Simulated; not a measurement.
# TaTeSe: the cost of one run

Method: DFT PBE+D3(BJ), scalar-relativistic, plane waves, PAW.

19 further runs of the same task are left out: 19 set aside as unsound or not needed.

## 1. The structure to begin with

Symmetry: P3m1, No. 156, trigonal system. The conventional cell has a = 3.549 Å, b = 3.549 Å, c = 32.000 Å, α = 90.00°, β = 90.00°, γ = 120.00°. Around Ta (site symmetry 3m) lie 3 Se at 2.60 Å and 3 Te at 2.80 Å. Around Se (site symmetry 3m) lie 3 Ta at 2.60 Å. Around Te (site symmetry 3m) lie 3 Ta at 2.80 Å.

As a file:

```cif
data_structure
_symmetry_space_group_name_H-M 'P3m1'
_symmetry_Int_Tables_number 156
_cell_length_a 3.5492
_cell_length_b 3.5492
_cell_length_c 32.0000
_cell_angle_alpha 90.000
_cell_angle_beta 90.000
_cell_angle_gamma 120.000
_cell_volume 349.09
loop_
_atom_site_label
_atom_site_type_symbol
_atom_site_symmetry_multiplicity
_atom_site_Wyckoff_symbol
_atom_site_fract_x
_atom_site_fract_y
_atom_site_fract_z
_atom_site_occupancy
Ta1 Ta 1 a 0.00000 0.00000 0.50316 1
Se1 Se 1 b 0.33333 0.66667 0.55311 1
Te1 Te 1 c 0.66667 0.33333 0.44373 1
```

This sheet was relaxed beforehand with the same method; its gap on the mesh is none (metal).

## 2. The grid

Atoms count from 1 in the order of the input.

The lattice constant and the thickness of a sheet are varied, nothing relaxed.

- lattice constant a of the sheet (both vectors scaled alike): 7 values from 3.407 to 3.691 Å
- thickness: height of Se2 above Te3, all heights scaled alike: 7 values from 3.318 to 3.682 Å

Nothing else is relaxed. Points are written as (first, second).

## 3. Grid point (3.407 Å, 3.561 Å)

Along c the cell is not periodic, so the sheet has no images above or below.

File input.yaml:

```yaml
crystal:
  lattice:
    - [3.407, 0.0, 0.0]
    - [-1.7035, 2.9505485507, 0.0]
    - [0.0, 0.0, 32.0]
  atoms:
    - { symbol: Ta, position: [0.0, 0.0, 0.5032452122] }
    - { symbol: Se, position: [0.3333333333, 0.6666666667, 0.554059209] }
    - { symbol: Te, position: [0.6666666667, 0.3333333333, 0.442777959] }
  periodic: [true, true, false]
basis:
  ecutwfc: 420
kpoints:
  mp_grid: { grid: [15, 15, 1] }
hamiltonian:
  xc: pbe
  dispersion: d3bj
scf:
  occupations: { method: gaussian, width: 0.1 }
output:
  forces: true
  stress: true
  eigenvalues: true
```

Started as:

```
dft run input.yaml --threads 1 --pin off --max-ram 3072MiB --backend cpu --events-out ev --progress --plain --runs-dir out
```

**Question.** How long does this run take on 1 thread of Arm Neoverse V1, shared host, and how much memory does it need?

About 22 s, with a peak of 0.56 GiB.
